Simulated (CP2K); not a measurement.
# GaH3Cl− ([GaClH3]-): a chain of runs

Wanted: a geometry optimisation (PM6), then a structure relaxation (PM6), then a structure relaxation (PM6), then a geometry optimisation (PM6), then a geometry optimisation (PM6), then a geometry optimisation (PM6) of GaH3Cl− ([GaClH3]-). 

The calculation is run with CP2K 2026.2.

3 further runs of the same task are left out: 2 that didn't finish, 1 set aside as unsound or not needed.

## (1) The structure to begin with

GaH3Cl−: 5 atoms, total charge -1, spin state singlet. SMILES: `[H][Ga-]([H])([H])[Cl]`. One bond was lengthened or shortened from a relaxed shape. The run starts from this shape.

Bond lengths: Ga1–Cl2 2.091 Å, Ga1–H3 1.572 Å, Ga1–H4 1.416 Å, Ga1–H5 1.572 Å. Angles: Cl2–Ga1–H3 109.8°, Cl2–Ga1–H4 109.1°, Cl2–Ga1–H5 109.3°, H3–Ga1–H4 109.5°, H3–Ga1–H5 109.7°, H4–Ga1–H5 109.4°.

## (2) A geometry optimisation at PM6 (held atoms (4, 1), held value 1.4161 angstrom, restraint k 0.5 a.u.) (run 1)

Contents of run.inp:

```
&GLOBAL
  PROJECT run
  RUN_TYPE GEO_OPT
  PRINT_LEVEL LOW
&END GLOBAL

&FORCE_EVAL
  METHOD Quickstep
  &DFT
    CHARGE -1
    &QS
      METHOD PM6
      EPS_DEFAULT 1.0E-10
      &SE
        &COULOMB
          CUTOFF [angstrom] 50
          RC_RANGE [angstrom] 0
        &END COULOMB
        &EXCHANGE
          CUTOFF [angstrom] 50
          RC_RANGE [angstrom] 0
        &END EXCHANGE
      &END SE
    &END QS
    &POISSON
      PERIODIC NONE
      POISSON_SOLVER ANALYTIC
    &END POISSON
    &SCF
      SCF_GUESS ATOMIC
      EPS_SCF 1.0E-06
      MAX_SCF 100
      ADDED_MOS 2
      &DIAGONALIZATION
        ALGORITHM STANDARD
      &END DIAGONALIZATION
      &MIXING
        METHOD DIRECT_P_MIXING
        ALPHA 0.4
      &END MIXING
    &END SCF
    &PRINT
      &MOMENTS
        PERIODIC F
        REFERENCE COM
        MAX_MOMENT 1
      &END MOMENTS
      &MULLIKEN OFF
      &END MULLIKEN
      &HIRSHFELD OFF
      &END HIRSHFELD
    &END PRINT
  &END DFT
  &SUBSYS
    &CELL
      ABC 12.2 12.4 12.6
      PERIODIC NONE
    &END CELL
    &COORD
      Ga    -0.072401     0.127904    -0.154877
      Cl    -0.067611     0.111004     1.935753
      H      1.405669     0.140764    -0.690957
      H     -0.748550     1.287050    -0.607140
      H     -0.817701    -1.151386    -0.683847
    &END COORD
    &TOPOLOGY
      &CENTER_COORDINATES
      &END CENTER_COORDINATES
    &END TOPOLOGY
    &COLVAR
      &DISTANCE
        ATOMS 4 1
      &END DISTANCE
    &END COLVAR
  &END SUBSYS
&END FORCE_EVAL

&MOTION
  &GEO_OPT
    OPTIMIZER BFGS
    MAX_ITER 100
    MAX_FORCE 0.001
    RMS_FORCE 6.7E-04
  &END GEO_OPT
  &CONSTRAINT
    &COLLECTIVE
      COLVAR 1
      INTERMOLECULAR T
      TARGET [angstrom] 1.4161
      &RESTRAINT
        K 0.5
      &END RESTRAINT
    &END COLLECTIVE
  &END CONSTRAINT
  &PRINT
    &TRAJECTORY
      &EACH
        GEO_OPT 1
      &END EACH
    &END TRAJECTORY
    &FORCES ON
      &EACH
        GEO_OPT 1
      &END EACH
    &END FORCES
    &RESTART OFF
    &END RESTART
    &RESTART_HISTORY OFF
    &END RESTART_HISTORY
  &END PRINT
&END MOTION
```

Launch:

```bash
OMP_NUM_THREADS=1 cp2k.psmp run.inp > run.out
```

Standard output:

```text
CP2K| version string:                                       CP2K version 2026.2
[...]
 GLOBAL| Method name                                                        CP2K
[...]
 GLOBAL| Run type                                                        GEO_OPT
[...]
                             - Atoms:                                          5
[...]
                             - Spherical basis functions:                     16
[...]
 Number of electrons:                                                         14
[...]
     1 P_Mix/Diag. 0.40E+00    0.0     0.85914125        -9.8843174743 -9.88E+00
[...]
  *** SCF run converged in    16 steps ***
[...]
 ENERGY| Total FORCE_EVAL ( QS ) energy [hartree]            -13.170589229302667
[...]
 OPT| Step number                                                              0
[...]
 OPT| Total energy [hartree]                                      -13.1705892293
[...]
 OPT| Step number                                                              5
[...]
 OPT| Total energy [hartree]                                      -13.1883105408
[...]
 OPT| Step number                                                              6
[...]
 OPT| Total energy [hartree]                                      -13.1883117815
[...]
 ***                    GEOMETRY OPTIMIZATION COMPLETED                      ***
[...]
     7 DIIS/Diag.  0.19E-06    0.0     0.00000042       -13.1886462508 -2.61E-09
  *** SCF run converged in     7 steps ***
  Core-core repulsion energy [eV]:                            309.00943079662721
  Core Hamiltonian energy [eV]:                              -578.17269995994877
  Two-electron integral energy [eV]:                         -179.43609303083636
  Electronic energy [eV]:                                    -667.89074647536688
  Total energy [eV]:                                         -358.88131567873972
  Atomic reference energy [eV]:                               354.70807461507542
  Heat of formation [kcal/mol]:                               -96.23723278753302
[...]
 SE_DIPOLE| Moment [Debye]          0.00001008       0.00008376       1.33591155
 SE_DIPOLE| Derivative [a.u.]       0.00000000       0.00000000       0.00000000
 ENERGY| Total FORCE_EVAL ( QS ) energy [hartree]            -13.188311781531207
[...]
```

It took 1.4 s on 1 thread of Intel Xeon Platinum 8488C (Sapphire Rapids), shared host; peak memory 0.19 GiB.

Steps, from the record of the run:

| step | energy from the first frame kept (eV) |
| --- | --- |
| 1 | 0.0000 |
| 2 | 0.0460 |
| 3 | -0.1292 |
| 4 | -0.1303 |
| 5 | -0.1305 |
| 6 | -0.1305 |
| 7 | -0.1305 |

After the run. Bond lengths: Ga1–Cl2 2.290 Å, Ga1–H3 1.490 Å, Ga1–H4 1.430 Å, Ga1–H5 1.490 Å. Angles: Cl2–Ga1–H3 100.9°, Cl2–Ga1–H4 101.4°, Cl2–Ga1–H5 100.8°, H3–Ga1–H4 116.9°, H3–Ga1–H5 115.4°, H4–Ga1–H5 117.0°.

## (3) A geometry optimisation at PM6 (held atoms (4, 1), held value 1.4948 angstrom, restraint k 0.5 a.u.) (run 2)

Contents of job.inp:

```
&GLOBAL
    PROJECT job
    RUN_TYPE GEO_OPT
    PRINT_LEVEL LOW
&END GLOBAL

&FORCE_EVAL
    METHOD QS
    &DFT
        CHARGE -1
        &QS
            METHOD PM6
            EPS_DEFAULT 1.0E-10
            &SE
                &COULOMB
                    CUTOFF [angstrom] 50
                    RC_RANGE [angstrom] 0
                &END COULOMB
                &EXCHANGE
                    CUTOFF [angstrom] 50
                    RC_RANGE [angstrom] 0
                &END EXCHANGE
            &END SE
        &END QS
        &POISSON
            PERIODIC NONE
            POISSON_SOLVER ANALYTIC
        &END POISSON
        &SCF
            SCF_GUESS ATOMIC
            EPS_SCF 1.0E-06
            MAX_SCF 100
            ADDED_MOS 2
            &DIAGONALIZATION
                ALGORITHM STANDARD
            &END DIAGONALIZATION
            &MIXING
                METHOD DIRECT_P_MIXING
                ALPHA 0.4
            &END MIXING
        &END SCF
        &PRINT
            &MOMENTS
                PERIODIC F
                REFERENCE COM
                MAX_MOMENT 1
            &END MOMENTS
            &MULLIKEN OFF
            &END MULLIKEN
            &HIRSHFELD OFF
            &END HIRSHFELD
        &END PRINT
    &END DFT
    &SUBSYS
        &CELL
            ABC 12.2 12.5 12.6
            PERIODIC NONE
        &END CELL
        &COORD
            Ga    -0.034824     0.063484    -0.129742
            Cl    -0.030034     0.046584     1.960888
            H      1.443246     0.076344    -0.665822
            H     -0.748550     1.287050    -0.607140
            H     -0.780124    -1.215806    -0.658712
        &END COORD
        &TOPOLOGY
            &CENTER_COORDINATES
            &END CENTER_COORDINATES
        &END TOPOLOGY
        &COLVAR
            &DISTANCE
                ATOMS 4 1
            &END DISTANCE
        &END COLVAR
    &END SUBSYS
&END FORCE_EVAL

&MOTION
    &GEO_OPT
        OPTIMIZER BFGS
        MAX_ITER 100
        MAX_FORCE 0.001
        RMS_FORCE 6.7E-04
    &END GEO_OPT
    &CONSTRAINT
        &COLLECTIVE
            COLVAR 1
            INTERMOLECULAR T
            TARGET [angstrom] 1.4948
            &RESTRAINT
                K 0.5
            &END RESTRAINT
        &END COLLECTIVE
    &END CONSTRAINT
    &PRINT
        &TRAJECTORY
            &EACH
                GEO_OPT 1
            &END EACH
        &END TRAJECTORY
        &FORCES ON
            &EACH
                GEO_OPT 1
            &END EACH
        &END FORCES
        &RESTART OFF
        &END RESTART
        &RESTART_HISTORY OFF
        &END RESTART_HISTORY
    &END PRINT
&END MOTION
```

Launch:

```bash
OMP_NUM_THREADS=1 cp2k.psmp job.inp > job.out
```

Standard output:

```text
CP2K| version string:                                       CP2K version 2026.2
[...]
 GLOBAL| Method name                                                        CP2K
[...]
 GLOBAL| Run type                                                        GEO_OPT
[...]
                             - Atoms:                                          5
[...]
                             - Spherical basis functions:                     16
[...]
 Number of electrons:                                                         14
[...]
     1 P_Mix/Diag. 0.40E+00    0.0     0.85669458        -9.9129961555 -9.91E+00
[...]
  *** SCF run converged in    16 steps ***
[...]
 ENERGY| Total FORCE_EVAL ( QS ) energy [hartree]            -13.172957745665061
[...]
 OPT| Step number                                                              0
[...]
 OPT| Total energy [hartree]                                      -13.1729577457
[...]
 OPT| Step number                                                              5
[...]
 OPT| Total energy [hartree]                                      -13.1900351763
[...]
 OPT| Step number                                                              6
[...]
 OPT| Total energy [hartree]                                      -13.1900360900
[...]
 ***                    GEOMETRY OPTIMIZATION COMPLETED                      ***
[...]
     8 DIIS/Diag.  0.11E-06    0.0     0.00000036       -13.1900382297 -1.12E-12
  *** SCF run converged in     8 steps ***
  Core-core repulsion energy [eV]:                            307.32540673518361
  Core Hamiltonian energy [eV]:                              -577.70574207309096
  Two-electron integral energy [eV]:                         -177.07771602600977
  Electronic energy [eV]:                                    -666.24460008609583
  Total energy [eV]:                                         -358.91919335091217
  Atomic reference energy [eV]:                               354.70807461507542
  Heat of formation [kcal/mol]:                               -97.11071272763257
[...]
 SE_DIPOLE| Moment [Debye]          0.00641103      -0.01084407       1.34223007
 SE_DIPOLE| Derivative [a.u.]       0.00000000       0.00000000       0.00000000
 ENERGY| Total FORCE_EVAL ( QS ) energy [hartree]            -13.190036089982152
[...]
```

It took 1.2 s on 1 thread of Intel Xeon Platinum 8488C (Sapphire Rapids), shared host; peak memory 0.19 GiB.

The path in brief:

| step | energy from the first frame kept (eV) |
| --- | --- |
| 1 | 0.0000 |
| 2 | -0.0229 |
| 3 | 0.0017 |
| 4 | -0.0280 |
| 5 | -0.0281 |
| 6 | -0.0282 |
| 7 | -0.0282 |

After the run. Bond lengths: Ga1–Cl2 2.289 Å, Ga1–H3 1.488 Å, Ga1–H4 1.494 Å, Ga1–H5 1.488 Å. Angles: Cl2–Ga1–H3 101.3°, Cl2–Ga1–H4 100.9°, Cl2–Ga1–H5 101.2°, H3–Ga1–H4 116.3°, H3–Ga1–H5 116.4°, H4–Ga1–H5 116.3°.

## (4) A structure relaxation at PM6 (held atoms (4, 1), held value 1.5735 angstrom, restraint k 0.5 a.u.) (run 3)

Contents of molecule.inp:

```
&GLOBAL
   PROJECT_NAME molecule
   RUN_TYPE GEO_OPT
   PRINT_LEVEL LOW
&END GLOBAL
&FORCE_EVAL
   METHOD Quickstep
   &DFT
      CHARGE -1
      MULTIPLICITY 1
      &QS
         METHOD PM6
         EPS_DEFAULT 1.0E-10
         &SE
            &COULOMB
               CUTOFF [angstrom] 50
               RC_RANGE [angstrom] 0
            &END COULOMB
            &EXCHANGE
               CUTOFF [angstrom] 50
               RC_RANGE [angstrom] 0
            &END EXCHANGE
         &END SE
      &END QS
      ! cluster boundary conditions
      &POISSON
         PERIODIC NONE
         POISSON_SOLVER ANALYTIC
      &END POISSON
      &SCF
         SCF_GUESS ATOMIC
         EPS_SCF 1.0E-06
         MAX_SCF 100
         ADDED_MOS 2
         &DIAGONALIZATION
            ALGORITHM STANDARD
         &END DIAGONALIZATION
         &MIXING
            METHOD DIRECT_P_MIXING
            ALPHA 0.4
         &END MIXING
      &END SCF
      ! extra output
      &PRINT
         &MOMENTS
            PERIODIC F
            REFERENCE COM
            MAX_MOMENT 1
         &END MOMENTS
         &MULLIKEN OFF
         &END MULLIKEN
         &HIRSHFELD OFF
         &END HIRSHFELD
      &END PRINT
   &END DFT
   &SUBSYS
      ! vacuum box
      &CELL
         ABC [angstrom] 12.2 12.6 12.6
         PERIODIC NONE
      &END CELL
      &COORD
         Ga     0.002753    -0.000936    -0.104608
         Cl     0.007543    -0.017836     1.986022
         H      1.480823     0.011924    -0.640688
         H     -0.748550     1.287050    -0.607140
         H     -0.742547    -1.280226    -0.633578
      &END COORD
      &TOPOLOGY
         &CENTER_COORDINATES
         &END CENTER_COORDINATES
      &END TOPOLOGY
      &COLVAR
         &DISTANCE
            ATOMS 4 1
         &END DISTANCE
      &END COLVAR
   &END SUBSYS
&END FORCE_EVAL
&MOTION
   &GEO_OPT
      OPTIMIZER BFGS
      MAX_ITER 100
      MAX_FORCE 0.001
      RMS_FORCE 6.7E-04
   &END GEO_OPT
   &CONSTRAINT
      &COLLECTIVE
         COLVAR 1
         INTERMOLECULAR T
         TARGET [angstrom] 1.5735
         &RESTRAINT
            K 0.5
         &END RESTRAINT
      &END COLLECTIVE
   &END CONSTRAINT
   ! extra output
   &PRINT
      &TRAJECTORY
         &EACH
            GEO_OPT 1
         &END EACH
      &END TRAJECTORY
      &FORCES ON
         &EACH
            GEO_OPT 1
         &END EACH
      &END FORCES
      &RESTART OFF
      &END RESTART
      &RESTART_HISTORY OFF
      &END RESTART_HISTORY
   &END PRINT
&END MOTION
```

Launch:

```bash
OMP_NUM_THREADS=1 cp2k.psmp -i molecule.inp -o molecule.out
```

Standard output:

```text
CP2K| version string:                                       CP2K version 2026.2
[...]
 GLOBAL| Method name                                                        CP2K
[...]
 GLOBAL| Run type                                                        GEO_OPT
[...]
                             - Atoms:                                          5
[...]
                             - Spherical basis functions:                     16
[...]
 Number of electrons:                                                         14
[...]
     1 P_Mix/Diag. 0.40E+00    0.0     0.85437040        -9.9369730669 -9.94E+00
[...]
  *** SCF run converged in    16 steps ***
[...]
 ENERGY| Total FORCE_EVAL ( QS ) energy [hartree]            -13.170618133618349
[...]
 OPT| Step number                                                              0
[...]
 OPT| Total energy [hartree]                                      -13.1706181336
[...]
 OPT| Step number                                                              8
[...]
 OPT| Total energy [hartree]                                      -13.1879215138
[...]
 OPT| Step number                                                              9
[...]
 OPT| Total energy [hartree]                                      -13.1879220394
[...]
 ***                    GEOMETRY OPTIMIZATION COMPLETED                      ***
[...]
     4 DIIS/Diag.  0.67E-06    0.0     0.00000091       -13.1882518686 -4.42E-09
  *** SCF run converged in     4 steps ***
  Core-core repulsion energy [eV]:                            305.71471817480835
  Core Hamiltonian energy [eV]:                              -577.21318729369000
  Two-electron integral energy [eV]:                         -174.74422974648434
  Electronic energy [eV]:                                    -664.58530216693225
  Total energy [eV]:                                         -358.87058399212384
  Atomic reference energy [eV]:                               354.70807461507542
  Heat of formation [kcal/mol]:                               -95.98975419540353
[...]
 SE_DIPOLE| Moment [Debye]         -0.00184541       0.00427611       1.34414311
 SE_DIPOLE| Derivative [a.u.]       0.00000000       0.00000000       0.00000000
 ENERGY| Total FORCE_EVAL ( QS ) energy [hartree]            -13.187922039402421
[...]
```

It took 1.5 s on 1 thread of Intel Xeon Platinum 8488C (Sapphire Rapids), shared host; peak memory 0.19 GiB.

Step by step:

| step | energy from the first frame kept (eV) |
| --- | --- |
| 1 | 0.0000 |
| 2 | 1.1852 |
| 3 | -0.2556 |
| 4 | -0.2624 |
| 5 | -0.2653 |
| 6 | -0.2657 |
| 7 | -0.2660 |
| 8 | -0.2661 |
| 9 | -0.2661 |
| 10 | -0.2661 |

After the run. Bond lengths: Ga1–Cl2 2.288 Å, Ga1–H3 1.487 Å, Ga1–H4 1.560 Å, Ga1–H5 1.487 Å. Angles: Cl2–Ga1–H3 101.5°, Cl2–Ga1–H4 100.6°, Cl2–Ga1–H5 101.5°, H3–Ga1–H4 115.7°, H3–Ga1–H5 117.5°, H4–Ga1–H5 115.7°.

## (5) A structure relaxation at PM6 (held atoms (4, 1), held value 1.6522 angstrom, restraint k 0.5 a.u.) (run 4)

Contents of qs.inp:

```
&GLOBAL
  PROJECT_NAME qs
  RUN_TYPE GEO_OPT
  PRINT_LEVEL LOW
&END GLOBAL

&FORCE_EVAL
  METHOD QUICKSTEP
  &DFT
    CHARGE -1
    &QS
      METHOD PM6
      EPS_DEFAULT 1.0E-10
      &SE
        &COULOMB
          CUTOFF [angstrom] 50
          RC_RANGE [angstrom] 0
        &END COULOMB
        &EXCHANGE
          CUTOFF [angstrom] 50
          RC_RANGE [angstrom] 0
        &END EXCHANGE
      &END SE
    &END QS
    &POISSON
      PERIODIC NONE
      POISSON_SOLVER ANALYTIC
    &END POISSON
    # self-consistent field
    &SCF
      SCF_GUESS ATOMIC
      EPS_SCF 1.0E-06
      MAX_SCF 100
      ADDED_MOS 2
      &DIAGONALIZATION
        ALGORITHM STANDARD
      &END DIAGONALIZATION
      &MIXING
        METHOD DIRECT_P_MIXING
        ALPHA 0.4
      &END MIXING
    &END SCF
    # extra output
    &PRINT
      &MOMENTS
        PERIODIC F
        REFERENCE COM
        MAX_MOMENT 1
      &END MOMENTS
      &MULLIKEN OFF
      &END MULLIKEN
      &HIRSHFELD OFF
      &END HIRSHFELD
    &END PRINT
  &END DFT
  # atoms, cell and kinds
  &SUBSYS
    &CELL
      ABC 12.3 12.6 12.6
      PERIODIC NONE
    &END CELL
    &COORD
      Ga     0.040330    -0.065355    -0.079473
      Cl     0.045120    -0.082255     2.011157
      H      1.518400    -0.052495    -0.615553
      H     -0.748550     1.287050    -0.607140
      H     -0.704970    -1.344645    -0.608443
    &END COORD
    &TOPOLOGY
      &CENTER_COORDINATES
      &END CENTER_COORDINATES
    &END TOPOLOGY
    &COLVAR
      &DISTANCE
        ATOMS 4 1
      &END DISTANCE
    &END COLVAR
  &END SUBSYS
&END FORCE_EVAL

&MOTION
  &GEO_OPT
    OPTIMIZER BFGS
    MAX_ITER 100
    MAX_FORCE 0.001
    RMS_FORCE 6.7E-04
  &END GEO_OPT
  &CONSTRAINT
    &COLLECTIVE
      COLVAR 1
      INTERMOLECULAR T
      TARGET [angstrom] 1.6522
      &RESTRAINT
        K 0.5
      &END RESTRAINT
    &END COLLECTIVE
  &END CONSTRAINT
  # extra output
  &PRINT
    &TRAJECTORY
      &EACH
        GEO_OPT 1
      &END EACH
    &END TRAJECTORY
    &FORCES ON
      &EACH
        GEO_OPT 1
      &END EACH
    &END FORCES
    &RESTART OFF
    &END RESTART
    &RESTART_HISTORY OFF
    &END RESTART_HISTORY
  &END PRINT
&END MOTION
```

Launch:

```bash
OMP_NUM_THREADS=1 cp2k.psmp -i qs.inp > qs.out 2>&1
```

Standard output:

```text
CP2K| version string:                                       CP2K version 2026.2
[...]
 GLOBAL| Method name                                                        CP2K
[...]
 GLOBAL| Run type                                                        GEO_OPT
[...]
                             - Atoms:                                          5
[...]
                             - Spherical basis functions:                     16
[...]
 Number of electrons:                                                         14
[...]
     1 P_Mix/Diag. 0.40E+00    0.0     0.85217971        -9.9570544116 -9.96E+00
[...]
  *** SCF run converged in    15 steps ***
[...]
 ENERGY| Total FORCE_EVAL ( QS ) energy [hartree]            -13.164667455162931
[...]
 OPT| Step number                                                              0
[...]
 OPT| Total energy [hartree]                                      -13.1646674552
[...]
 OPT| Step number                                                              8
[...]
 OPT| Total energy [hartree]                                      -13.1826254278
[...]
 OPT| Step number                                                              9
[...]
 OPT| Total energy [hartree]                                      -13.1826260739
[...]
 ***                    GEOMETRY OPTIMIZATION COMPLETED                      ***
[...]
     8 DIIS/Diag.  0.15E-06    0.0     0.00000049       -13.1836389732 -2.72E-12
  *** SCF run converged in     8 steps ***
  Core-core repulsion energy [eV]:                            304.19836270311907
  Core Hamiltonian energy [eV]:                              -576.67761836412376
  Two-electron integral energy [eV]:                         -172.53161013202211
  Electronic energy [eV]:                                    -662.94342343013477
  Total energy [eV]:                                         -358.74506072701581
  Atomic reference energy [eV]:                               354.70807461507542
  Heat of formation [kcal/mol]:                               -93.09511870702195
[...]
 SE_DIPOLE| Moment [Debye]         -0.00126510       0.00316803       1.33616293
 SE_DIPOLE| Derivative [a.u.]       0.00000000       0.00000000       0.00000000
 ENERGY| Total FORCE_EVAL ( QS ) energy [hartree]            -13.182626073906881
[...]
```

It took 1.4 s on 1 thread of Intel Xeon Platinum 8488C (Sapphire Rapids), shared host; peak memory 0.19 GiB.

Steps, from the record of the run:

| step | energy from the first frame kept (eV) |
| --- | --- |
| 1 | 0.0000 |
| 2 | -1.1883 |
| 3 | -1.4889 |
| 4 | -1.5068 |
| 5 | -1.5082 |
| 6 | -1.5085 |
| 7 | -1.5087 |
| 8 | -1.5088 |
| 9 | -1.5088 |
| 10 | -1.5088 |

After the run. Bond lengths: Ga1–Cl2 2.286 Å, Ga1–H3 1.485 Å, Ga1–H4 1.628 Å, Ga1–H5 1.485 Å. Angles: Cl2–Ga1–H3 101.9°, Cl2–Ga1–H4 100.2°, Cl2–Ga1–H5 101.9°, H3–Ga1–H4 115.0°, H3–Ga1–H5 118.6°, H4–Ga1–H5 115.0°.

(Continued in part 2 of 2.)
